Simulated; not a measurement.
Predict the output of the script below (the Python package of the program (0.2.0)).

Script `spin.py`:
```python
"""Vertical spin-state energies of CH6AlAsO."""

import dft as az

BASIS = "def2-TZVP"
METHOD = "mp2"

molecule = (
    az.Crystal.molecule()
    .atom("O", [-1.8588, 0.6207, 0.0577])
    .atom("As", [-0.3748, 1.6584, 0.2298])
    .atom("C", [0.6953, 0.3569, -0.7824])
    .atom("Al", [0.735, -1.4662, 0.0307])
    .atom("H", [-2.5534, 1.0851, 0.6433])
    .atom("H", [-0.0346, 1.0598, 1.627])
    .atom("H", [1.8099, 0.7001, -0.7599])
    .atom("H", [0.4092, 0.3224, -1.8243])
    .atom("H", [0.1208, -2.6886, -0.7858])
    .atom("H", [1.1346, -1.6998, 1.5667])
)

job = molecule.calculation()
job = job.basis(gaussian=BASIS).correlation(METHOD)
found = {}
for unpaired in [0, 2]:
    rep = job.spin("collinear", total=unpaired).run(threads=1).report
    s = unpaired / 2
    found[unpaired] = rep["free_energy_ev"]
    print(f"2S+1 = {unpaired + 1}: E = {found[unpaired]:.5f} eV, <S^2> = {abs(rep['mean_field']['state']['spin_squared']):.3f} (pure state {s * (s + 1):.2f})")
lowest = min(found, key=found.get)
for unpaired, e in found.items():
    print(f"multiplicity {unpaired + 1}: {(e - found[lowest]):.3f} eV above the lowest")
```

Running `python spin.py` prints:
```text
2S+1 = 1: E = -70562.67730 eV, <S^2> = 0.000 (pure state 0.00)
2S+1 = 3: E = -70558.33883 eV, <S^2> = 2.020 (pure state 2.00)
multiplicity 1: 0.000 eV above the lowest
multiplicity 3: 4.338 eV above the lowest
```

In order: multiplicity 1 (+0.00 eV) and multiplicity 3 (+4.34 eV), all at the one geometry.

Reading the output:
- Total energies depend on the basis set; only differences at equal settings carry meaning.
- The geometry is a force-field or estimated start, not a minimum of this method, and the basis set is short of its limit. All parts are taken at fixed geometry, without zero-point energy.
- S² is that of the Hartree-Fock reference.
- Wall time of the script: 72 s on 1 thread of Arm Neoverse V1, on a shared host, peak memory 0.58 GiB.

(Lines on the test bed's own set-up are left out of the output.)
